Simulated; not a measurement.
# Nb2Te6Mo: properties of a relaxed candidate, part 3 of 3

This session takes a relaxed cell of Nb2Te6Mo and sets out to see whether it has a gap, which orbitals make up the states near it and how charge is shared, tighten the relaxation and compute its phonons.

DFT PBE, scalar-relativistic, plane waves, PAW. Earlier steps stand in the parts before.

## Step 5: Changing settings: ecutwfc 500 eV

Input file input.yaml:

```yaml
crystal:
  lattice:
    - [3.6253068514, -2.88e-08, 0.0]
    - [-1.8126534007, 3.1396078442, 0.0]
    - [0.0, 0.0, 22.7608869733]
  atoms:
    - { symbol: Nb, position: [0.0, 0.0, 0.8339675633] }
    - { symbol: Nb, position: [0.0, 0.0, 0.1660324367] }
    - { symbol: Te, position: [0.6666666667, 0.3333333333, 0.0837313532] }
    - { symbol: Te, position: [0.6666666667, 0.3333333333, 0.420654199] }
    - { symbol: Te, position: [0.6666666667, 0.3333333333, 0.7515133258] }
    - { symbol: Te, position: [0.3333333333, 0.6666666667, 0.9162686468] }
    - { symbol: Te, position: [0.3333333333, 0.6666666667, 0.2484866742] }
    - { symbol: Te, position: [0.3333333333, 0.6666666667, 0.579345801] }
    - { symbol: Mo, position: [0.0, 0.0, 0.5] }
basis:
  ecutwfc: "500 eV"
kpoints:
  mp_grid: { grid: [12, 12, 2] }
hamiltonian:
  xc: pbe
scf:
  occupations: { method: fermi_dirac, width: 0.15 }
output:
  forces: true
  eigenvalues: true
  stress: true
```

The run is started by

```console
$ dft run input.yaml --threads 4 --pin off --max-ram 8192MiB --backend cpu --events-out ev --progress --plain --runs-dir out
```

What it wrote, shortened:

```text
Warning: RAYON_NUM_THREADS=4 ignored (pool sized by the plan → 4); use --threads N
band count auto-derived: 84 (N_el = 136.0; filled up to band 68; 82 by the electrons, moments and atoms)
[...]
Pseudopotentials: kind: paw
Pseudopotential: Nb, paw, valence charge 13, recommended cutoff 420 eV (normal), Nb.paw
Pseudopotential: Te, paw, valence charge 16, recommended cutoff 420 eV (normal), Te.paw
[...]
  atom   5  Te     0.00000000     0.00000000     0.00099816
  atom   6  Te    -0.00000000    -0.00000000    -0.00092689
  atom   7  Te     0.00000000    -0.00000000    -0.00099816
  atom   8  Te     0.00000000    -0.00000000    -0.00102558
[...]
--- Stress (GPa, compression-positive) ---
       -0.004895      -0.000000      -0.000000
       -0.000000      -0.004895       0.000000
       -0.000000      -0.000000      -0.003636
  P = ⅓ Tr σ = -0.0045 GPa (-0.045 kbar)
--- Band table (eV; the first three rows and the last of 38) ---
[...]
```

Run time: 13 s. Hardware: 4 threads of Arm Neoverse V1, shared host; peak memory 1.4 GiB.

```
    run     ending  energy change  pressure (GPa)  gap (eV)  force (eV/Å)  cycles  time
 step 4  converged              0             0.0      0.00          0.00      50  97 s
variant  converged  -0.8 meV/atom             0.0      0.00          0.00       7  13 s
```

Changing the cutoff moves the energy by -0.8 meV/atom. More plane waves (500 against 420 eV) lower the energy, so the reference carries about that much basis error.

## Step 6: Force constants and dispersion

Input file input.yaml:

```yaml
crystal:
  lattice:
    - [3.6253068514, -2.88e-08, 0.0]
    - [-1.8126534007, 3.1396078442, 0.0]
    - [0.0, 0.0, 22.7608869733]
  atoms:
    - { symbol: Nb, position: [0.0, 0.0, 0.8339675633] }
    - { symbol: Nb, position: [0.0, 0.0, 0.1660324367] }
    - { symbol: Te, position: [0.6666666667, 0.3333333333, 0.0837313532] }
    - { symbol: Te, position: [0.6666666667, 0.3333333333, 0.420654199] }
    - { symbol: Te, position: [0.6666666667, 0.3333333333, 0.7515133258] }
    - { symbol: Te, position: [0.3333333333, 0.6666666667, 0.9162686468] }
    - { symbol: Te, position: [0.3333333333, 0.6666666667, 0.2484866742] }
    - { symbol: Te, position: [0.3333333333, 0.6666666667, 0.579345801] }
    - { symbol: Mo, position: [0.0, 0.0, 0.5] }
basis:
  ecutwfc: 420
kpoints:
  mp_grid: { grid: [12, 12, 2] }
hamiltonian:
  xc: pbe
scf:
  occupations: { method: fermi_dirac, width: 0.15 }
output:
  eigenvalues: true
phonons:
  method: dfpt
  eigenvectors: true
  qmesh: [2, 2, 1]
  temperatures: { t_max: 1000, t_step: 100 }
  qpath:
    path:
      - [[0.0, 0.0, 0.0], [0.5, 0.0, 0.0], [0.33333333, 0.33333333, 0.0], [0.0, 0.0, 0.0], [0.0, 0.0, 0.5], [0.5, 0.0, 0.5], [0.33333333, 0.33333333, 0.5], [0.0, 0.0, 0.5]]
      - [[0.5, 0.0, 0.5], [0.5, 0.0, 0.0]]
      - [[0.33333333, 0.33333333, 0.5], [0.33333333, 0.33333333, 0.0]]
    npoints: 8
```

The run is started by

```console
$ dft run input.yaml --threads 4 --pin off --max-ram 8192MiB --backend cpu --events-out ev --progress --plain --runs-dir out
```

What it wrote:

```text
Warning: RAYON_NUM_THREADS=4 ignored (pool sized by the plan → 4); use --threads N
band count auto-derived: 84 (N_el = 136.0; filled up to band 68; 82 by the electrons, moments and atoms)
[... 10 set-up lines as earlier in the session ...]
Crystal: 9 atoms, lattice volume = 259.065 Å³
Basis set: ecut = 420 eV, 4997 PW (Γ), exchange–correlation on 50×50×320 points (8 copies of the dense FFT grid, shifted against one another)
Bands: 84, of which v1, the nominal top of the filled ones, is band 68 counted from 1 (67 counted from 0)
[... 1 set-up line as earlier in the session ...]
k-points: 38 of 288
[... 10 set-up lines as earlier in the session ...]
SCF iter   1: F=—  HF=-55943.321485 eV  |F-HF|=—  |Δ(HF+E_count)|=         —  Δρ=3.38e-3  dr2=9.40e-2  ethr=1.77e-3  ⟨swp⟩=7.2  Hψ=12171  notcnv=0
preconditioner: auto → LDOS  [metal: Δε(μ)=0.015 eV  Ē_g=7.241 eV  σ=0.150 eV  W_gap=0.02  n_scr=82 (ndim 8)  ℏωp=16.6 eV  f_vac=0.084  D(μ)=5.74/eV (n_scr^D=20)  β→1.0]
SCF iter   2: F=—  HF=-55943.319702 eV  |F-HF|=—  |Δ(HF+E_count)|=   1.78e-3  Δρ=1.25e-3  dr2=8.21e-3  ethr=6.91e-5  ⟨swp⟩=2.0  Hψ=4427  notcnv=0
SCF iter   3: F=—  HF=-55943.319046 eV  |F-HF|=—  |Δ(HF+E_count)|=   6.56e-4  Δρ=4.78e-4  dr2=2.44e-3  ethr=6.04e-6  ⟨swp⟩=2.0  Hψ=5491  notcnv=0
SCF iter   4: F=—  HF=-55943.318888 eV  |F-HF|=—  |Δ(HF+E_count)|=   1.58e-4  Δρ=1.47e-4  dr2=1.44e-4  ethr=1.79e-6  ⟨swp⟩=1.6  Hψ=3232  notcnv=0
SCF iter   5: F=—  HF=-55943.318872 eV  |F-HF|=—  |Δ(HF+E_count)|=   1.64e-5  Δρ=3.04e-5  dr2=4.12e-6  ethr=1.06e-7  ⟨swp⟩=2.0  Hψ=3647  notcnv=0
SCF iter   6: F=—  HF=-55943.318936 eV  |F-HF|=—  |Δ(HF+E_count)|=   6.39e-5  Δρ=9.84e-6  dr2=4.09e-7  ethr=3.03e-9  ⟨swp⟩=2.1  Hψ=5775  notcnv=0
SCF iter   7: F=—  HF=-55943.318936 eV  |F-HF|=—  |Δ(HF+E_count)|=   3.41e-8  Δρ=3.61e-6  dr2=5.51e-8  ethr=3.01e-10  ⟨swp⟩=2.0  Hψ=5787  notcnv=0
SCF iter   8: F=—  HF=-55943.318936 eV  |F-HF|=—  |Δ(HF+E_count)|=   1.46e-9  Δρ=6.95e-7  dr2=1.65e-9  ethr=4.05e-11  ⟨swp⟩=2.0  Hψ=3829  notcnv=0
SCF iter   9: F=—  HF=-55943.318936 eV  |F-HF|=—  |Δ(HF+E_count)|=  8.00e-11  Δρ=2.32e-7  dr2=2.66e-10  ethr=1.21e-12  ⟨swp⟩=2.1  Hψ=5170  notcnv=0
SCF iter  10: F=—  HF=-55943.318936 eV  |F-HF|=—  |Δ(HF+E_count)|=  1.46e-11  Δρ=7.66e-8  dr2=2.13e-11  ethr=1.00e-12  ⟨swp⟩=1.0  Hψ=3192  notcnv=0
SCF iter  11: F=-55943.318936 eV  HF=-55943.318936 eV  |F-HF|=0.00e0  |Δ(HF+E_count)|=    0.00e0  Δρ=1.84e-8  dr2=7.30e-13  ethr=1.00e-12  ⟨swp⟩=6.9  Hψ=13767  notcnv=0
SCF 1 converged in 11 iterations: F = -55943.318936 eV  dr2 = 7.30e-13
phonons: the bands overlap, so this run is a metal and interpolates without the dipole-dipole term. If the crystal is really an insulator or semiconductor, its LO-TO splitting is missing
NSCF: frozen V_eff on 38 k-points
WARN: eigensolver did not converge (k=1): 1 band(s) unlocked after 20 sweeps at ethr=2.80e-12 eV (storage-precision floor; scheduled 1.00e-12 eV) (lowest unlocked band 83, counted from 0; max residual 6.24e-6 eV among the unlocked bands, 6.24e-6 eV over every band; other slots of this pass that fall short are told together in one closing line; warning suppressed until the next SCF loop or pass starts)
WARN: eigensolver did not converge in 5 slots of this pass, the one above among them; of largest residual over every band (k=3): 1 band(s) unlocked (lowest unlocked band 83, counted from 0; max residual 1.16e-5 eV among the unlocked bands, 1.16e-5 eV over every band); of lowest unlocked band (k=1): band 83
NSCF: frozen V_eff on 86 k-points
DFPT response loops at q = (0, 0, 0) (fractional): preconditioner auto → Kerker (q_TF=auto, 2.450 Å⁻¹) (partly filled bands, converged f_vac=0.086); β = 1.00, the filter's whole step (`scf.mixing.beta` (0.50) is not read by the response loops under this deck's `scf.mixing.preconditioner`; to damp them name `kerker` or `kerker_dos`, under which they read `scf.mixing.beta`, and type it under 1.00, their step now; both keys bind the ground state too); Broyden in place of MSR1
NSCF: frozen V_eff on 172 k-points
DFPT response loops at q = (0, -0.5, 0) (fractional): mixed as the last ones told, above
SCF converged after 11 iterations
Free energy (F): -55943.318936 eV
Harris-Foulkes:  -55943.318936 eV  (|F-HF|=0.00e0)
Internal energy: -55942.898541 eV  (E = F + TS)
E sigma→0 (E₀):  -55943.108739 eV
Entropy (-TS):   -0.420394 eV (-46.710 meV/atom)
Fermi energy:    10.579531 eV
--- Per-component energies (eV) ---
  E_band       = -1948.908257
  E_kinetic    = 2309.637077
  E_local      = -12508.918814  (includes V_loc(G=0)·N_el)
  E_nonlocal   = -1476.635812
  E_hartree    = 6822.726789
  E_xc         = -1278.414926
  E_vxc        = -1277.350829  (∫ρ·V_xc dr)
  E_paw        = -37324.049571  (= ΣΔE_a)
  E_vpaw       = -2641.092219  (= ΣTr[D̂ρ^β])
  E_aug_tail   = -0.001215  (compensation charges beyond the density's cutoff)
  E_ewald      = -12487.242068
  E_smearing   = -0.420394  (= −TS)
  E_closure    = 0.000000  (closes the sum)
  Σ components = -55943.318936   (vs F -55943.318936, Δ=0.00e0)
--- Band table (eV; the first three rows and the last of 38) ---
  k-point 0: bands = ["-50.7712", "-44.7274", "-44.7274", "-26.5348", "-26.5348", "-26.5256", "-26.5256", "-26.4642", "-26.4642", "-26.4582", "-26.4582", "-26.4332", "-26.4321", "-26.1813", "-26.1813", "-26.1813", "-26.1813", "-26.1790", "-26.1790", "-26.1790", "-26.1790", "-26.1321", "-26.1321", "-26.1319", "-26.1319", "-26.1295", "-26.1295", "-26.1295", "-26.1295", "-26.1126", "-26.1121", "-26.1094", "-26.1094", "-24.8281", "-24.8281", "-24.8251", "-20.7748", "-20.7748", "-20.7615", "-20.7615", "-20.7615", "-20.7615", "-2.2930", "-1.9899", "-1.9254", "-1.4640", "-1.2505", "-1.1290", "5.1145", "5.5500", "5.7228", "7.9649", "7.9714", "7.9714", "7.9752", "8.6948", "8.6948", "8.7004", "8.7004", "9.2268", "9.6385", "9.7935", "9.7935", "10.2916", "10.5885", "10.7284", "10.7284", "10.7295", "10.7295", "11.5661", "11.5661", "11.7946", "11.7946", "11.8368", "11.8368", "13.9047", "13.9047", "14.3105", "14.3105", "14.3793", "14.3793", "15.4510", "16.0514", "16.1727"]
  k-point 1: bands = ["-50.7712", "-44.7274", "-44.7274", "-26.5348", "-26.5348", "-26.5256", "-26.5256", "-26.4642", "-26.4642", "-26.4582", "-26.4582", "-26.4332", "-26.4321", "-26.1813", "-26.1813", "-26.1813", "-26.1813", "-26.1790", "-26.1790", "-26.1790", "-26.1790", "-26.1321", "-26.1321", "-26.1319", "-26.1319", "-26.1295", "-26.1295", "-26.1295", "-26.1295", "-26.1126", "-26.1121", "-26.1094", "-26.1094", "-24.8281", "-24.8281", "-24.8251", "-20.7748", "-20.7748", "-20.7615", "-20.7615", "-20.7615", "-20.7615", "-2.2926", "-1.9997", "-1.9129", "-1.4754", "-1.2319", "-1.1393", "5.1836", "5.3547", "5.8804", "7.6009", "7.9714", "7.9714", "8.6752", "8.6948", "8.6948", "8.7004", "8.7004", "8.7053", "9.7935", "9.7935", "9.8381", "10.2440", "10.5905", "10.7284", "10.7284", "10.7295", "10.7295", "11.5659", "11.5659", "11.7972", "11.7972", "11.8345", "11.8345", "13.9054", "13.9054", "14.3061", "14.3061", "14.3831", "14.3831", "15.6472", "15.7915", "16.1839"]
  k-point 2: bands = ["-50.7708", "-44.7267", "-44.7267", "-26.5342", "-26.5336", "-26.5263", "-26.5246", "-26.4649", "-26.4646", "-26.4593", "-26.4581", "-26.4328", "-26.4316", "-26.1811", "-26.1811", "-26.1803", "-26.1803", "-26.1792", "-26.1792", "-26.1780", "-26.1780", "-26.1325", "-26.1323", "-26.1323", "-26.1321", "-26.1298", "-26.1298", "-26.1295", "-26.1295", "-26.1121", "-26.1117", "-26.1089", "-26.1089", "-24.8349", "-24.8293", "-24.8218", "-20.7724", "-20.7724", "-20.7714", "-20.7714", "-20.7638", "-20.7638", "-2.2029", "-1.8994", "-1.8355", "-1.4089", "-1.1950", "-1.0767", "5.2258", "5.6567", "5.8286", "7.4939", "7.7429", "8.0055", "8.0950", "8.5904", "8.7272", "8.7349", "8.8037", "9.3864", "9.5384", "9.6573", "9.6894", "10.1197", "10.2103", "10.4352", "10.4883", "10.4979", "10.6140", "11.3467", "11.6359", "11.6804", "11.7801", "11.9712", "12.0099", "13.3479", "13.7674", "13.7948", "13.8571", "14.1833", "14.2764", "15.7465", "16.4043", "16.5271"]
  k-point 37: bands = ["-50.7646", "-44.7153", "-44.7153", "-26.5348", "-26.5184", "-26.5184", "-26.5172", "-26.4720", "-26.4719", "-26.4719", "-26.4603", "-26.4252", "-26.4252", "-26.1761", "-26.1761", "-26.1715", "-26.1715", "-26.1707", "-26.1707", "-26.1705", "-26.1705", "-26.1372", "-26.1372", "-26.1365", "-26.1361", "-26.1348", "-26.1348", "-26.1319", "-26.1318", "-26.1042", "-26.1042", "-26.1014", "-26.1014", "-24.8954", "-24.8954", "-24.7705", "-20.8674", "-20.8674", "-20.8672", "-20.8672", "-20.7243", "-20.7243", "-0.2087", "-0.2087", "0.0863", "0.0863", "0.0902", "0.0902", "5.8474", "6.0119", "6.0119", "6.1853", "6.2715", "6.3669", "6.3669", "6.3735", "6.3735", "7.1939", "7.4567", "7.5662", "7.6267", "7.6267", "7.9304", "7.9304", "7.9700", "7.9700", "10.8599", "10.8599", "10.9339", "11.4950", "11.4950", "11.6559", "11.6559", "12.0018", "12.0133", "12.8260", "12.8260", "13.5061", "13.5061", "13.9238", "13.9238", "14.6979", "14.8236", "16.2275"]
--- Phonons (Γ-DFPT): 10 representative perturbations + reference (Σ response iterations 38) ---
  ASR residual: 3.978e-3 → 0.000e0 eV/Å²; symmetrization residual: 3.788e-5 eV/Å²
  ASR residual per site (eV/Å²): 3.98e-3 3.98e-3 1.41e-4 6.27e-5 1.52e-4 1.41e-4 1.52e-4 6.27e-5 1.38e-3
  Γ frequencies (cm⁻¹): 0.00 0.00 0.00 7.02 7.02 7.93 7.93 10.81 10.86 101.94 101.94 102.13 102.13 107.91 107.91 147.83 148.66 151.05 153.40 153.40 155.42 155.42 155.98 155.98 240.00 255.30 257.11
--- Phonons (arbitrary-q DFPT): 2 irreducible q on the 2×2×1 mesh ---
  q = [0.0000, 0.0000, 0.0000] (star 1, of the zone-centre solve; hermiticity 4.64e-6, symmetrization 5.58e-8): 0.00 0.00 0.00 7.02 7.02 7.93 7.93 10.81 10.86 101.94 101.94 102.13 102.13 107.91 107.91 147.83 148.66 151.05 153.40 153.40 155.42 155.42 155.98 155.98 240.00 255.30 257.11
  q = [0.0000, -0.5000, 0.0000] (star 3, 15 solved perturbations on 86 of 288 k-point pairs; hermiticity 5.96e-6, symmetrization 2.07e-7): -166.60 37.26 66.95 67.09 80.98 81.93 86.10 88.12 88.77 114.91 115.20 115.22 125.08 125.81 136.87 136.97 137.28 142.61 145.31 147.36 147.74 161.93 176.80 177.20 205.86 211.51 211.79
  sum rule: each row above includes the acoustic sum rule's correction from the zone centre's row sums; it moved no ω² by more than (3.41 cm⁻¹)²
  mesh force constants: q→R imaginary residual 2.41e-17; ASR residual 3.978e-3 → 0.000e0 eV/Å²; symmetrization residual 5.329e-15 eV/Å²
  interpolated dispersion: 75 rows × 27 modes
  density of states and harmonic sums: on the 20×20×3 q-mesh, interpolated from the force constants of a 2×2×1 supercell (no non-analytic term)
  largest difference from the sums on the solved wave vectors: F 1.23e-1 eV, S 1.47e-4 and C_V 1.88e-5 eV/K
  zero-point energy: 0.200479 eV/cell   skipped modes (ω ≤ 0): 153, of them read as no rigid motion or as one in doubt: 150 (1.298e0 modes/cell left out, lowest -166.60 cm⁻¹)   left out of the sums: 4.81e-2 of the cell's modes: C_V's classical limit lies that fraction below 3 k_B per atom; for a crystal, a wire or a layer, F and S can be off by more, and a phonons.interpolated_qmesh denser along its periods is the remedy for the sampling
```

It took 32 min on 4 threads of Arm Neoverse V1, shared host; peak memory 4.9 GiB.

From phbands.tsv, interpolated from the 2×2×1 mesh, the frequencies at the labelled points (cm⁻¹; i: imaginary):

```
point                                                                                             frequencies
    M    167i 37 67 67 81 82 86 88 89 115 115 115 125 126 137 137 137 143 145 147 148 162 177 177 206 212 212
    K  120i 120i 76 76 77 77 89 90 92 125 125 126 126 127 127 129 129 129 165 165 171 171 171 171 195 196 196
    A          ≈0 ≈0 ≈0 ≈0 6 6 9 9 12 102 102 102 102 108 108 148 149 151 153 153 155 155 156 156 240 255 257
    L    167i 37 67 67 81 82 86 88 89 115 115 115 125 126 137 137 137 143 145 147 148 162 177 177 206 212 212
    H  120i 120i 76 76 77 77 89 90 92 125 125 126 126 127 127 129 129 129 165 165 171 171 171 171 195 196 196
```

Phonon density of states in bins of 20 cm⁻¹:

| bin centre (cm⁻¹) | share of modes (%) |
| --- | --- |
| -160 | 0.9 |
| -140 | 1.3 |
| -120 | 0.5 |
| -100 | 0.4 |
| -80 | 0.5 |
| -60 | 0.5 |
| -40 | 0.4 |
| -20 | 0.3 |
| 0 | 0.3 |
| 20 | 1.8 |
| 40 | 4.0 |
| 60 | 5.9 |
| 80 | 15.5 |
| 100 | 6.8 |
| 120 | 18.5 |
| 140 | 14.4 |
| 160 | 10.2 |
| 180 | 6.6 |
| 200 | 3.7 |
| 220 | 4.9 |
| 240 | 2.1 |
| 260 | 0.4 |

With imaginary modes the harmonic sums leave part of the spectrum out, so they are not quoted.

## Step 7: Results

The summary covers parts 1 to 3.

| quantity | value |
| --- | --- |
| gap | none (metal) |
| states at the Fermi level | 5.65 per eV per cell |
| Bader charges | Nb +1.09, Te -0.55 to -0.32, Mo +0.66 e |
| highest frequency on the q mesh | 257 cm⁻¹ |
| lowest mode on the q mesh | 167i cm⁻¹ at q = (0.000, -0.500, 0.000) |

In words: It comes out metallic. Of the projected weight within 0.25 eV of the Fermi level, the largest part is Nb 4d (52 %) and Te 5p (33 %). A mode at q = (0.00, -0.50, 0.00) is imaginary (167i cm⁻¹); the crystal would distort at that wave vector. The q mesh is coarse, so values between its points are rough. These runs have no spin-orbit coupling; with Te it would split and shift bands. Layers here are held mostly by dispersion, which this level lacks, so their spacing and the stiffness across them are unreliable there. In a metal such response values depend on mesh and smearing, which were not converged here.
